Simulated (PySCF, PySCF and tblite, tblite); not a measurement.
# C₆H₇NO: a scan of ring puckering, part 4 of 4

PySCF and tblite. Atoms count from 0. Earlier steps stand in the parts before.

## (21) Couplings, coordinate held at 35.1: B3LYP/6-31G*+pcJ-1

What the job is given:

```
{"job": {"kind": "j", "xc": "B3LYP", "basis": {"default": "6-31G*", "H": "pcJ-1"}, "nuclei": ["H"], "every": 2, "pop": false}, "charge": 0, "multiplicity": 1}
C     -1.836650     1.079064    -0.996102
C     -0.880965     0.570841    -0.249643
C     -0.359725     0.645408     1.131349
O      0.040473     1.500741     1.859637
C     -0.297159    -0.877693     1.115774
C      0.073132    -0.656096    -0.364549
C      1.494263    -0.278940    -0.605553
N      2.348930    -0.404918     0.299918
H     -2.468419     1.868425    -0.624917
H     -2.051924     0.704815    -1.984040
H     -1.266939    -1.345096     1.239455
H      0.458018    -1.341244     1.747465
H     -0.241145    -1.414253    -1.087672
H      1.686337     0.098013    -1.621198
H      3.296818    -0.124016     0.065239
```

Output:

```text
coarse grid: 13008 points
cycle   1  E = -362.6237887435  dE =  1.436e+00  |g| = 8.867e-01  |ddm| = 3.806e+00
cycle   2  E = -362.0390163708  dE =  5.848e-01  |g| = 1.912e+00  |ddm| = 2.777e+00
cycle   3  E = -362.7786461608  dE = -7.396e-01  |g| = 2.327e-01  |ddm| = 2.119e+00
cycle   4  E = -362.7913834071  dE = -1.274e-02  |g| = 7.895e-02  |ddm| = 3.218e-01
cycle   5  E = -362.7925347722  dE = -1.151e-03  |g| = 3.712e-02  |ddm| = 9.333e-02
cycle   6  E = -362.7928721704  dE = -3.374e-04  |g| = 6.971e-03  |ddm| = 3.411e-02
cycle   7  E = -362.7928818904  dE = -9.720e-06  |g| = 2.519e-03  |ddm| = 6.961e-03
final grid: 127056 points
cycle   8  E = -362.7283772076  dE = -2.878e-05  |g| = 8.125e-03  |ddm| = 2.819e-02
cycle   9  E = -362.7283373228  dE =  3.988e-05  |g| = 1.570e-02  |ddm| = 2.208e-02
cycle  10  E = -362.7283922872  dE = -5.496e-05  |g| = 2.668e-03  |ddm| = 1.534e-02
cycle  11  E = -362.7283937746  dE = -1.487e-06  |g| = 2.145e-04  |ddm| = 2.122e-03
cycle  12  E = -362.7283937811  dE = -6.459e-09  |g| = 1.383e-04  |ddm| = 3.228e-04
cycle  13  E = -362.7283937851  dE = -3.983e-09  |g| = 5.113e-05  |ddm| = 1.555e-04
cycle  14  E = -362.7283937856  dE = -5.405e-10  |g| = 1.336e-05  |ddm| = 5.333e-05
converged SCF energy = -362.7283937856

Indirect spin-spin couplings (Hz)
  i      j    bonds     total        FC       PSO       DSO        SD
  8 H    9 H    2     -2.594    -1.895     2.815    -3.515         -
  8 H   10 H    5     -0.572    -0.374     0.359    -0.557         -
  8 H   11 H    5     -2.440    -1.967     1.006    -1.479         -
  8 H   12 H    4     -2.663    -2.106     0.962    -1.519         -
  8 H   13 H    5     -0.291    -0.006     0.558    -0.843         -
  8 H   14 H    6     -0.447    -0.092     0.677    -1.031         -
  9 H   10 H    5     -0.535    -0.340     0.362    -0.558         -
  9 H   11 H    5     -2.652    -2.192     1.009    -1.470         -
  9 H   12 H    4     -1.362    -1.582    -0.527     0.748         -
  9 H   14 H    6     -0.450    -0.124     0.615    -0.941         -
 10 H   11 H    2    -13.236   -12.844     1.965    -2.357         -
 10 H   12 H    3      9.194     9.110     0.135    -0.051         -
 10 H   13 H    4      0.404     0.915     1.299    -1.809         -
 10 H   14 H    5     -0.619    -0.004     1.279    -1.895         -
 11 H   12 H    3     -0.047     0.381     1.020    -1.448         -
 11 H   13 H    4     -1.391    -0.784     1.131    -1.738         -
 11 H   14 H    5     -0.617    -0.184     0.867    -1.300         -
 12 H   13 H    3      2.375     2.330     0.272    -0.227         -
 12 H   14 H    4     -2.955    -2.211     1.254    -1.998         -
 13 H   14 H    3     16.436    17.244    -0.012    -0.796         -
```

Run time: 19 s. Hardware: 1 thread of INTEL XEON PLATINUM 8581C at 2.10GHz, shared host; peak memory 0.87 GiB.

In short: HOMO -6.63 eV, LUMO -1.28 eV; dipole 3.70 D.

## (22) The scan in numbers

What the job is given:

```
{"job": {"smiles": "C=C1C(=O)CC1C=N", "charge": 0, "mult": 1, "motion": "ring puckering", "what": "4-membered ring", "atoms": [1, 2, 4, 5], "ring": [1, 2, 4, 5], "study": "scan", "drives": [{"terms": [["t", [1, 2, 4, 5], 1]], "values": [-40, -32, -24, -16, -8, 0, 8, 16, 24, 32, 40]}], "seed": 575, "jobs": [{"kind": "nmr", "xc": "PBE0", "basis": "pcSseg-1", "every": 1}, {"kind": "j", "xc": "B3LYP", "basis": {"default": "6-31G*", "H": "pcJ-1"}, "nuclei": ["H"], "every": 2}], "xc": "PBE0", "basis": "pcSseg-1", "kind": "scan"}, "charge": 0, "multiplicity": 1}
C     -1.382460     1.361799    -1.058944
C     -0.894602     0.518440    -0.164926
C     -0.983224     0.411945     1.313994
O     -1.559660     1.033582     2.161590
C     -0.087384    -0.811327     1.313777
C     -0.015070    -0.722543    -0.224515
C      1.337226    -0.452006    -0.795962
N      2.344738    -0.399502    -0.053937
H     -1.992014     2.194427    -0.748663
H     -1.200609     1.256313    -2.116855
H     -0.538215    -1.709359     1.728412
H      0.879786    -0.641273     1.783589
H     -0.481361    -1.549623    -0.765127
H      1.339441    -0.289514    -1.883621
H      3.228995    -0.193369    -0.510722
```

Output:

```text
coordinate    xTB      DFT (kcal/mol)
   -35.40   10.870   13.678
   -28.80    6.393    7.929
   -21.90    3.259    3.927
   -14.80    1.259    1.536
    -7.50    0.232    0.357
    -0.10    0.000    0.000
     7.40    0.482    0.436
    14.70    1.717    1.722
    21.80    3.868    4.269
    28.60    7.167    8.497
    35.10   11.826   14.816
```

Shieldings (ppm) of atoms that vary much, hydrogens weighed ten times:

| coordinate (°) | DFT energy (kcal/mol) | O3 | C0 | N7 | H11 | C2 |
| --- | --- | --- | --- | --- | --- | --- |
| -35.4 | 13.68 | -224.9 | 84.6 | -96.3 | 27.91 | -4.1 |
| -28.8 | 7.93 | -257.3 | 79.0 | -94.6 | 27.73 | -8.0 |
| -21.9 | 3.93 | -281.6 | 74.6 | -91.2 | 27.60 | -10.8 |
| -14.8 | 1.54 | -298.1 | 70.9 | -87.9 | 27.35 | -12.5 |
| -7.5 | 0.36 | -309.6 | 68.8 | -84.9 | 27.18 | -13.6 |
| -0.1 | 0.00 | -317.6 | 68.0 | -82.6 | 27.23 | -14.2 |
| 7.4 | 0.44 | -320.1 | 68.5 | -82.7 | 27.41 | -14.4 |
| 14.7 | 1.72 | -313.5 | 70.5 | -84.8 | 27.69 | -13.9 |
| 21.8 | 4.27 | -297.2 | 73.8 | -88.0 | 27.99 | -12.1 |
| 28.6 | 8.50 | -272.6 | 78.3 | -92.2 | 28.25 | -8.7 |
| 35.1 | 14.82 | -240.0 | 83.7 | -97.1 | 28.44 | -3.5 |


| coordinate (°) | H11–H12 | H10–H11 | H10–H12 | H12–H14 | H9–H12 | H8–H12 |
| --- | --- | --- | --- | --- | --- | --- |
| -35.4 | 12.4 | -14.3 | 6.1 | -1.1 | -2.9 | -3.5 |
| -21.9 | 10.3 | -17.9 | 7.8 | -2.1 | -3.4 | -4.2 |
| -7.5 | 7.4 | -20.5 | 9.2 | -2.9 | -3.4 | -4.5 |
| 7.4 | 3.9 | -20.2 | 9.9 | -3.2 | -2.8 | -4.0 |
| 21.8 | 1.3 | -16.9 | 9.6 | -3.0 | -2.0 | -3.2 |
| 35.1 | 0.0 | -13.2 | 9.2 | -3.0 | -1.4 | -2.7 |

## (23) What came out

The summary covers parts 1 to 4.

| quantity | value |
| --- | --- |
| energy range along the scan | DFT 14.82, xTB 11.83 kcal/mol |
| range of σ(O3) | -320.1 to -224.9 ppm |

**Reading.** The coupling H11–H12 swings from 0.0 to 12.4 Hz along the coordinate. The DFT energy changes by 14.82 kcal/mol over the points computed, against kT of 0.59 kcal/mol at 298 K.

Hardware for the timed runs behind this: one thread of Intel Xeon Platinum 8581C. The machines were shared with other jobs.
